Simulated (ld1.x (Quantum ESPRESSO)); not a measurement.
# A TM potential for promethium, from input to tests, part 2 of 2

Task: generate the file, and judge it by its errors in other configurations, its logarithmic derivatives, its ghosts and its cutoff.

ld1.x (Quantum ESPRESSO) 7.5; LDA (PW92), scalar-relativistic. Step numbers count through all parts.

## 3. Transferability test

Pm.test.in

```
 &input
   title='Pm', zed=61., rel=1, dft='PW', iswitch=2,
   config='[Xe] 4f5 5d0 6s2 6p0'
 /
 &test
   file_pseudo='Pm.UPF', nconf=10,
   configts(1)='4f5 5d0 6s2 6p0',
   configts(2)='4f5 5d0 6s1 6p0',
   configts(3)='4f5 5d0 6s0 6p0',
   configts(4)='4f4 5d0 6s0 6p0',
   configts(5)='4f5 5d0 6s0 6p1',
   configts(6)='4f5 5d1 6s1 6p0',
   configts(7)='4f5 5d1 6s0 6p0',
   configts(8)='4f4 5d1 6s2 6p0',
   configts(9)='4f5 5d0 6s2 6p0', lsdts(9)=1,
   configts(10)='4f5 5d0 6s1 6p0', lsdts(10)=1
 /
```

Run with:

```sh
$ ld1.x < Pm.test.in > Pm.test.out
```

Pm.test.out, the pseudopotential blocks, each with the warnings that came before it:

```text
     ---------------------- Testing the pseudopotential ----------------------

     Pm
     scalar relativistic calculation

     atomic number is 61.00   valence charge is  7.00
     dft =PW   lsd =0 sic =0 latt =0  beta=0.20 tr2=1.0E-14
     mesh =1259 r(mesh) = 100.89962 xmin = -7.00 dx = 0.01250

     n l     nl             e AE (Ry)        e PS (Ry)    De AE-PS (Ry)
     4 3     4F   1( 5.00)       -0.17237       -0.17227       -0.00010
     3 2     5D   1( 0.00)       -0.14317       -0.14317       -0.00000
     1 0     6S   1( 2.00)       -0.27034       -0.27034        0.00000
     2 1     6P   1( 0.00)       -0.09306       -0.09306       -0.00000

     eps = 6.4E-16  iter =  9

     Etot =  -20027.031675 Ry,  -10013.515838 Ha, -272481.647137 eV
     Etotps =  -106.435484 Ry,     -53.217742 Ha,   -1448.128527 eV

     Ekin =     130.481931 Ry,      65.240966 Ha,    1775.297112 eV
     Encl =    -151.323087 Ry,     -75.661543 Ha,   -2058.855479 eV
     Ehrt =      28.259107 Ry,      14.129554 Ha,     384.484740 eV
     Ecxc =     -91.940904 Ry,     -45.970452 Ha,   -1250.919729 eV
     (Ecc =     -77.251589 Ry,     -38.625794 Ha,   -1051.061407 eV)
     Epseu=     -21.912531 Ry,     -10.956265 Ha,    -298.135170 eV

     ---------------------- End of pseudopotential test ----------------------

     Warning: n=3, l=2 expected 0 nodes, found 1
     ---------------------- Testing the pseudopotential ----------------------

     Pm
     scalar relativistic calculation

     atomic number is 61.00   valence charge is  7.00
     dft =PW   lsd =0 sic =0 latt =0  beta=0.20 tr2=1.0E-14
     mesh =1259 r(mesh) = 100.89962 xmin = -7.00 dx = 0.01250

     n l     nl             e AE (Ry)        e PS (Ry)    De AE-PS (Ry)
     4 3     4F   1( 5.00)       -0.61925       -0.61576       -0.00349
     3 2     5D   1( 0.00)       -0.55056       -0.55056        0.00000
     1 0     6S   1( 1.00)       -0.62951       -0.63046        0.00095
     2 1     6P   1( 0.00)       -0.39792       -0.39814        0.00022

     eps = 4.0E-15  iter =  9

     Etot =  -20026.585585 Ry,  -10013.292792 Ha, -272475.577769 eV
     Etotps =  -105.988998 Ry,     -52.994499 Ha,   -1442.053775 eV
     dEtot_ae =       0.446090 Ry
     dEtot_ps =       0.446486 Ry,   Delta E=      -0.000396 Ry

     Ekin =     130.826927 Ry,      65.413463 Ha,    1779.991019 eV
     Encl =    -148.454622 Ry,     -74.227311 Ha,   -2019.828034 eV
     Ehrt =      25.436339 Ry,      12.718170 Ha,     346.079027 eV
     Ecxc =     -91.668042 Ry,     -45.834021 Ha,   -1247.207243 eV
     (Ecc =     -77.251589 Ry,     -38.625794 Ha,   -1051.061407 eV)
     Epseu=     -22.129600 Ry,     -11.064800 Ha,    -301.088545 eV

     ---------------------- End of pseudopotential test ----------------------

     Warning: n=2, l=1 expected 0 nodes, found 2
     ---------------------- Testing the pseudopotential ----------------------

     Pm
     scalar relativistic calculation

     atomic number is 61.00   valence charge is  7.00
     dft =PW   lsd =0 sic =0 latt =0  beta=0.20 tr2=1.0E-14
     mesh =1259 r(mesh) = 100.89962 xmin = -7.00 dx = 0.01250

     n l     nl             e AE (Ry)        e PS (Ry)    De AE-PS (Ry)
     4 3     4F   1( 5.00)       -1.13763       -1.14173        0.00410
     3 2     5D   1( 0.00)       -1.01088       -1.01088        0.00000
     1 0     6S   1( 0.00)       -0.99959       -1.01396        0.01438  !
     2 1     6P   1( 0.00)       -0.70479       -0.70479        0.00000

     eps = 2.9E-15  iter =  7

     Etot =  -20025.766883 Ry,  -10012.883442 Ha, -272464.438764 eV
     Etotps =  -105.165228 Ry,     -52.582614 Ha,   -1430.845815 eV
     dEtot_ae =       1.264792 Ry
     dEtot_ps =       1.270256 Ry,   Delta E=      -0.005464 Ry

     Ekin =     131.386514 Ry,      65.693257 Ha,    1787.604588 eV
     Encl =    -145.118323 Ry,     -72.559161 Ha,   -1974.435364 eV
     Ehrt =      22.565638 Ry,      11.282819 Ha,     307.021152 eV
     Ecxc =     -91.374435 Ry,     -45.687218 Ha,   -1243.212528 eV
     (Ecc =     -77.251589 Ry,     -38.625794 Ha,   -1051.061407 eV)
     Epseu=     -22.624622 Ry,     -11.312311 Ha,    -307.823663 eV

     ---------------------- End of pseudopotential test ----------------------

     Warning: n=1, l=0 expected 0 nodes, found 2
     ---------------------- Testing the pseudopotential ----------------------

     Pm
     scalar relativistic calculation

     atomic number is 61.00   valence charge is  7.00
     dft =PW   lsd =0 sic =0 latt =0  beta=0.20 tr2=1.0E-14
     mesh =1259 r(mesh) = 100.89962 xmin = -7.00 dx = 0.01250

     n l     nl             e AE (Ry)        e PS (Ry)    De AE-PS (Ry)
     4 3     4F   1( 4.00)       -2.35110       -2.59135        0.24024  !
     3 2     5D   1( 0.00)       -1.79825       -1.79825        0.00000
     1 0     6S   1( 0.00)       -1.59050       -1.93895        0.34845  !
     2 1     6P   1( 0.00)       -1.21348       -1.21348        0.00000

     eps = 6.9E-17  iter =  7

     Etot =  -20024.038961 Ry,  -10012.019481 Ha, -272440.929191 eV
     Etotps =  -103.330962 Ry,     -51.665481 Ha,   -1405.889363 eV
     dEtot_ae =       2.992714 Ry
     dEtot_ps =       3.104521 Ry,   Delta E=      -0.111807 Ry

     Ekin =     117.848567 Ry,      58.924284 Ha,    1603.411438 eV
     Encl =    -126.822779 Ry,     -63.411390 Ha,   -1725.511813 eV
     Ehrt =      15.981327 Ry,       7.990663 Ha,     217.437031 eV
     Ecxc =     -89.416214 Ry,     -44.708107 Ha,   -1216.569561 eV
     (Ecc =     -77.251589 Ry,     -38.625794 Ha,   -1051.061407 eV)
     Epseu=     -20.921864 Ry,     -10.460932 Ha,    -284.656458 eV

     ---------------------- End of pseudopotential test ----------------------

     ---------------------- Testing the pseudopotential ----------------------

     Pm
     scalar relativistic calculation

     atomic number is 61.00   valence charge is  7.00
     dft =PW   lsd =0 sic =0 latt =0  beta=0.20 tr2=1.0E-14
     mesh =1259 r(mesh) = 100.89962 xmin = -7.00 dx = 0.01250

     n l     nl             e AE (Ry)        e PS (Ry)    De AE-PS (Ry)
     4 3     4F   1( 5.00)       -0.70492       -0.70941        0.00449
     3 2     5D   1( 0.00)       -0.61724       -0.61724        0.00000
     1 0     6S   1( 0.00)       -0.67795       -0.68117        0.00323
     2 1     6P   1( 1.00)       -0.44329       -0.44370        0.00041

     eps = 1.8E-15  iter = 15

     Etot =  -20026.353033 Ry,  -10013.176516 Ha, -272472.413738 eV
     Etotps =  -105.754685 Ry,     -52.877342 Ha,   -1438.865787 eV
     dEtot_ae =       0.678642 Ry
     dEtot_ps =       0.680799 Ry,   Delta E=      -0.002156 Ry

     Ekin =     131.258838 Ry,      65.629419 Ha,    1785.867466 eV
     Encl =    -147.949646 Ry,     -73.974823 Ha,   -2012.957478 eV
     Ehrt =      24.917228 Ry,      12.458614 Ha,     339.016158 eV
     Ecxc =     -91.584447 Ry,     -45.792224 Ha,   -1246.069883 eV
     (Ecc =     -77.251589 Ry,     -38.625794 Ha,   -1051.061407 eV)
     Epseu=     -22.396658 Ry,     -11.198329 Ha,    -304.722049 eV

     ---------------------- End of pseudopotential test ----------------------

     BEWARE! Errors in PS-KS equations
     Warning: n=4, l=3 expected 0 nodes, found 1
     ---------------------- Testing the pseudopotential ----------------------

     Pm
     scalar relativistic calculation

     atomic number is 61.00   valence charge is  7.00
     dft =PW   lsd =0 sic =0 latt =0  beta=0.20 tr2=1.0E-14
     mesh =1259 r(mesh) = 100.89962 xmin = -7.00 dx = 0.01250

     n l     nl             e AE (Ry)        e PS (Ry)    De AE-PS (Ry)
     4 3     4F   1( 5.00)       -0.09410       -0.07358       -0.02052  !
     3 2     5D   1( 1.00)       -0.09809       -0.09809        0.00000
     1 0     6S   1( 1.00)       -0.24320       -0.67926        0.43606  !
     2 1     6P   1( 0.00)       -0.08126       -0.08126        0.00000

     eps = 9.7E-15  iter = 25

     Etot =  -20026.894689 Ry,  -10013.447345 Ha, -272479.783349 eV
     Etotps =   -78.396841 Ry,     -39.198421 Ha,   -1066.643364 eV
     dEtot_ae =       0.136986 Ry
     dEtot_ps =      28.038642 Ry,   Delta E=     -27.901656 Ry

     Ekin =      -1.145253 Ry,      -0.572626 Ha,     -15.581957 eV
     Encl =       0.000000 Ry,       0.000000 Ha,       0.000000 eV
     Ehrt =       0.000000 Ry,       0.000000 Ha,       0.000000 eV
     Ecxc =     -77.251589 Ry,     -38.625794 Ha,   -1051.061407 eV
     (Ecc =     -77.251589 Ry,     -38.625794 Ha,   -1051.061407 eV)

     ---------------------- End of pseudopotential test ----------------------

     BEWARE! Errors in PS-KS equations
     ---------------------- Testing the pseudopotential ----------------------

     Pm
     scalar relativistic calculation

     atomic number is 61.00   valence charge is  7.00
     dft =PW   lsd =0 sic =0 latt =0  beta=0.20 tr2=1.0E-14
     mesh =1259 r(mesh) = 100.89962 xmin = -7.00 dx = 0.01250

     n l     nl             e AE (Ry)        e PS (Ry)    De AE-PS (Ry)
     4 3     4F   1( 5.00)       -0.49129       -1.14173        0.65044  !
     3 2     5D   1( 1.00)       -0.46182       -0.53818        0.07636  !
     1 0     6S   1( 0.00)       -0.56661       -0.56661        0.00000
     2 1     6P   1( 0.00)       -0.34875       -0.34875        0.00000

     eps = 4.6E-15  iter = 35

     Etot =  -20026.492881 Ry,  -10013.246441 Ha, -272474.316469 eV
     Etotps =  -105.703412 Ry,     -52.851706 Ha,   -1438.168184 eV
     dEtot_ae =       0.538794 Ry
     dEtot_ps =       0.732072 Ry,   Delta E=      -0.193278 Ry

     Ekin =     130.848328 Ry,      65.424164 Ha,    1780.282197 eV
     Encl =    -145.118321 Ry,     -72.559161 Ha,   -1974.435345 eV
     Ehrt =      22.565638 Ry,      11.282819 Ha,     307.021149 eV
     Ecxc =     -91.374435 Ry,     -45.687218 Ha,   -1243.212526 eV
     (Ecc =     -77.251589 Ry,     -38.625794 Ha,   -1051.061407 eV)
     Epseu=     -22.624622 Ry,     -11.312311 Ha,    -307.823658 eV

     ---------------------- End of pseudopotential test ----------------------

     BEWARE! Errors in PS-KS equations
     ---------------------- Testing the pseudopotential ----------------------

     Pm
     scalar relativistic calculation

     atomic number is 61.00   valence charge is  7.00
     dft =PW   lsd =0 sic =0 latt =0  beta=0.20 tr2=1.0E-14
     mesh =1259 r(mesh) = 100.89962 xmin = -7.00 dx = 0.01250

     n l     nl             e AE (Ry)        e PS (Ry)    De AE-PS (Ry)
     4 3     4F   1( 4.00)       -0.56562       -0.19518       -0.37043  !
     3 2     5D   1( 1.00)       -0.21893       -0.21893        0.00000
     1 0     6S   1( 2.00)       -0.29934       -0.11031       -0.18903  !
     2 1     6P   1( 0.00)       -0.10289       -0.10289        0.00000

     eps = 8.7E-15  iter = 25

     Etot =  -20026.848361 Ry,  -10013.424180 Ha, -272479.153019 eV
     Etotps =   -78.471879 Ry,     -39.235940 Ha,   -1067.664308 eV
     dEtot_ae =       0.183314 Ry
     dEtot_ps =      27.963604 Ry,   Delta E=     -27.780290 Ry

     Ekin =      -1.220291 Ry,      -0.610145 Ha,     -16.602902 eV
     Encl =       0.000000 Ry,       0.000000 Ha,       0.000000 eV
     Ehrt =       0.000000 Ry,       0.000000 Ha,       0.000000 eV
     Ecxc =     -77.251589 Ry,     -38.625794 Ha,   -1051.061407 eV
     (Ecc =     -77.251589 Ry,     -38.625794 Ha,   -1051.061407 eV)

     ---------------------- End of pseudopotential test ----------------------

     ---------------------- Testing the pseudopotential ----------------------

     Pm
     scalar relativistic calculation

     atomic number is 61.00   valence charge is  7.00
     dft =PW   lsd =1 sic =0 latt =0  beta=0.20 tr2=1.0E-14
     mesh =1259 r(mesh) = 100.89962 xmin = -7.00 dx = 0.01250

     n l     nl             e AE (Ry)        e PS (Ry)    De AE-PS (Ry)
     4 3     4F   1( 5.00)       -0.24264       -0.23049       -0.01215  !
     3 2     5D   1( 0.00)       -0.15763       -0.15763        0.00000
     1 0     6S   1( 1.00)       -0.27635       -0.27466       -0.00170
     2 1     6P   1( 0.00)       -0.09572       -0.09459       -0.00113
     4 3     4F   2( 0.00)       -0.01895       -0.00568       -0.01326  !
     3 2     5D   2( 0.00)       -0.11983       -0.11983        0.00000
     1 0     6S   2( 1.00)       -0.26051       -0.26272        0.00221
     2 1     6P   2( 0.00)       -0.08942       -0.08942        0.00000

     eps = 8.1E-15  iter =  9

     Etot =  -20027.314636 Ry,  -10013.657318 Ha, -272485.497014 eV
     Etotps =  -106.732513 Ry,     -53.366256 Ha,   -1452.169815 eV
     dEtot_ae =      -0.282961 Ry
     dEtot_ps =      -0.297029 Ry,   Delta E=       0.014068 Ry

     Ekin =     132.074883 Ry,      66.037442 Ha,    1796.970332 eV
     Encl =    -152.755284 Ry,     -76.377642 Ha,   -2078.341517 eV
     Ehrt =      28.542249 Ry,      14.271125 Ha,     388.337087 eV
     Ecxc =     -92.371091 Ry,     -46.185546 Ha,   -1256.772720 eV
     (Ecc =     -77.251589 Ry,     -38.625794 Ha,   -1051.061407 eV)
     Epseu=     -22.223270 Ry,     -11.111635 Ha,    -302.362997 eV

     ---------------------- End of pseudopotential test ----------------------

     ---------------------- Testing the pseudopotential ----------------------

     Pm
     scalar relativistic calculation

     atomic number is 61.00   valence charge is  7.00
     dft =PW   lsd =1 sic =0 latt =0  beta=0.20 tr2=1.0E-14
     mesh =1259 r(mesh) = 100.89962 xmin = -7.00 dx = 0.01250

     n l     nl             e AE (Ry)        e PS (Ry)    De AE-PS (Ry)
     4 3     4F   1( 5.00)       -0.69202       -0.67951       -0.01251  !
     3 2     5D   1( 0.00)       -0.57761       -0.57761        0.00000
     1 0     6S   1( 1.00)       -0.65401       -0.65323       -0.00078
     2 1     6P   1( 0.00)       -0.41606       -0.41500       -0.00107
     4 3     4F   2( 0.00)       -0.46092       -0.43878       -0.02213  !
     3 2     5D   2( 0.00)       -0.49676       -0.49676        0.00000
     1 0     6S   2( 0.00)       -0.58092       -0.58499        0.00407
     2 1     6P   2( 0.00)       -0.35922       -0.36259        0.00337

     eps = 2.3E-15  iter =  9

     Etot =  -20026.893565 Ry,  -10013.446782 Ha, -272479.768046 eV
     Etotps =  -106.308593 Ry,     -53.154296 Ha,   -1446.402088 eV
     dEtot_ae =       0.138111 Ry
     dEtot_ps =       0.126891 Ry,   Delta E=       0.011220 Ry

     Ekin =     132.204124 Ry,      66.102062 Ha,    1798.728737 eV
     Encl =    -149.725996 Ry,     -74.862998 Ha,   -2037.125958 eV
     Ehrt =      25.703943 Ry,      12.851971 Ha,     349.719957 eV
     Ecxc =     -92.106981 Ry,     -46.053491 Ha,   -1253.179321 eV
     (Ecc =     -77.251589 Ry,     -38.625794 Ha,   -1051.061407 eV)
     Epseu=     -22.383682 Ry,     -11.191841 Ha,    -304.545504 eV

     ---------------------- End of pseudopotential test ----------------------
```

3 tests gave no usable energy difference (4f5 5d1 6s1 6p0; 4f5 5d1 6s0 6p0; 4f4 5d1 6s2 6p0).

The tests as a table, with energies relative to 4f5 5d0 6s2 6p0. Spin-polarised rows fill open shells by Hund's rule and count from the unpolarised reference. A star marks tests that logged a warning.

```csv
valence configuration,charge,ΔE all-electron (eV),error AE − PS (meV)
4f5 5d0 6s1 6p0 *,+1,6.069,-5.4
4f5 5d0 6s0 6p0 *,+2,17.208,-74
4f4 5d0 6s0 6p0 *,+3,40.718,-1521
4f5 5d0 6s0 6p1,+1,9.233,-29
4f5 5d0 6s2 6p0 (spin-polarised),0,-3.850,+191
4f5 5d0 6s1 6p0 (spin-polarised),+1,1.879,+153
```

## 4. Does it scatter like the atom?

Taken from the files of the generation run. The phase is arctan(r·u′/u) with u = r·R, unwrapped, with energies in Ry. A pole is an energy at which the radial function vanishes at the test radius. The pseudo phase is shifted by a multiple of π to meet the all-electron one at the reference energy. Levels narrower than the energy grid can be missing from the poles. Where the grid stepped over a known ghost or core level, its pole and its step of π were put in at the level's energy. The last column is the largest difference on the grid between −1 and +1 Ry.

| channel | radius (bohr) | reference (Ry) | poles AE | poles PS | window around the reference with phases within 0.05 rad (Ry) | largest difference near zero (rad) |
| --- | --- | --- | --- | --- | --- | --- |
| s | 4.57 | -0.27 | 0.23, 3.02 | 0.20, 1.23, 3.90 | below 0.5 | 1.673 |
| p | 4.57 | -0.09 | -1.67, 0.79, 3.77 | 0.69, 2.65 | -1.6 to 0.9 | 0.046 |
| d | 4.57 | -0.14 | 0.01, 1.92 | -0.17, 0.01, 1.96 | -0.2 to 0.7 | 3.141 |
| f | 4.57 | -0.17 | -0.17, 1.42, 3.73 | -0.17, 1.42, 3.74 | the whole range | 0.002 |

Phases (rad) along the scan:

```
E (Ry)    d AE    d PS    s AE    s PS
 -2.00   1.413   4.554   1.396   1.396
 -1.52   1.388   4.529   1.360   1.359
 -1.04   1.345   4.486   1.284   1.282
 -0.56   1.229   4.370   0.951   0.947
 -0.08  -1.350  -1.347  -1.336  -1.340
  0.40  -1.913  -1.903  -1.637  -1.667
  0.88  -3.688  -3.591  -1.810  -3.483
  1.36  -4.554  -4.542  -2.596  -4.772
  1.84  -4.697  -4.690  -4.402  -5.039
  2.32  -4.784  -4.774  -4.611  -7.121
  2.80  -4.906  -4.882  -4.688  -7.684
  3.28  -5.623  -5.336  -4.739  -7.789
  3.76  -7.573  -7.497  -4.792  -7.842
  4.24  -7.753  -7.735  -4.878  -7.882
  4.72  -7.818  -7.807  -5.217  -7.926
```

## 5. Cutoff and ghost test in a Bessel basis

This step uses the generator's waves and projectors in a separate script. Basis: spherical Bessel functions vanishing at 20 bohr, q² up to the cutoff; potential fixed at the reference.

All-electron valence levels (Ry): 6s -0.2703, 6p -0.0931, 5d -0.1432, 4f -0.1724. The lowest levels of each channel (Ry) by cutoff; the last column sums, over occupied levels, occupation times the distance from the level at 400 Ry. A positive value at high cutoff is not a bound level.

```
cutoff (Ry)      s #1      s #2     s #3      p #1     p #2     p #3     d #1     d #2     f #1  Σ f·Δε (mRy)
          8  -17.2765   -0.2702   0.0027   -3.4298  -0.0930   0.0483  -0.1223   0.0499   0.0929        1325.2
         15  -26.5870   -0.2703   0.0013   -8.7955  -0.0930   0.0482  -0.1424   0.0475   0.0929        1324.8
         25  -34.9599   -1.9532  -0.2703  -14.3222  -0.0930   0.0481  -0.1432   0.0474   0.0929        1324.7
         40  -41.7886   -4.9771  -0.2703  -19.5423  -0.2496  -0.0930  -0.1432   0.0474   0.0928        1324.7
         55  -44.6811   -7.1012  -0.2703  -22.7016  -0.9712  -0.0930  -0.1432   0.0474   0.0928        1324.6
         90  -46.8366   -9.7566  -0.2703  -25.5541  -2.0166  -0.0930  -0.1432   0.0473   0.0928        1324.4
        120  -47.2160  -10.5695  -0.2703  -26.2049  -2.4145  -0.0930  -0.1432   0.0471   0.0927        1324.0
        180  -47.3359  -10.9453  -0.2703  -26.3955  -2.5810  -0.0930  -0.1452  -0.1432  -0.0136         792.4
        260  -47.3428  -10.9763  -0.2703  -26.4106  -2.5985  -0.0930  -0.1696  -0.1432  -0.1685          17.9
        300  -47.3429  -10.9772  -0.2703  -26.4109  -2.5989  -0.0930  -0.1703  -0.1432  -0.1717           1.8
        400  -47.3430  -10.9774  -0.2703  -26.4110  -2.5990  -0.0930  -0.1704  -0.1432  -0.1721           0.0
```

The sum stays within 10 mRy from 300 Ry and within 1 mRy only somewhere over 300 Ry. The sum leaves out empty levels, which can need more. Ghost test: ghost states, bound below the all-electron valence or empty levels of the same l: s at -644.1 eV, p at -359.3 eV, s at -149.4 eV, p at -35.4 eV, d at -2.32 eV.

## 6. What came out

This closing draws on all 2 parts.

| quantity | value |
| --- | --- |
| cutoffs for 10 and 1 mRy, occupied levels | 300 Ry and over 300 Ry |
| bound ghosts | s at -644.13 eV, p at -359.34 eV, s at -149.35 eV, p at -35.36 eV and 1 more |
| largest test error (AE − PS), unpolarised tests | -1521 meV, for 4f4 5d0 6s0 6p0 (one of 6 tests with a warning) (3 tests unsolved) |
| largest phase difference near zero energy, channels read | 3.141 rad |

In words: A bound ghost (s, p, d) makes it unfit for use: electrons can fall into a state that the atom doesn't have. The worst unpolarised test, 4f4 5d0 6s0 6p0, is off by 1521 meV on 40.7 eV; by total energies transferability rates as poor. Of the tests 3 gave no usable energy difference, which is a warning in itself. By its cutoff, 300 Ry for the looser tolerance, it is very hard. The tighter tolerance needs over 300 Ry, and converged work needs a cutoff nearer that. The slowest occupied level is 4f: taken alone it needs 300 Ry to come within 1 mRy, against 8 Ry for 6s. Near zero energy the largest phase difference among the channels read is 3.14 rad, in the d channel. A step near π is an extra or missing state, not a misfit of shape. The pseudo curves have a pole with no partner nearby in the atom's: s at 1.23 Ry. At positive energy that is a spurious or a displaced resonance. These are tests on the free atom; a crystal test is still owed.

Cost: the calculation behind this took 3 s on one thread of Intel Xeon 6975P-C. The machine was shared with other jobs.
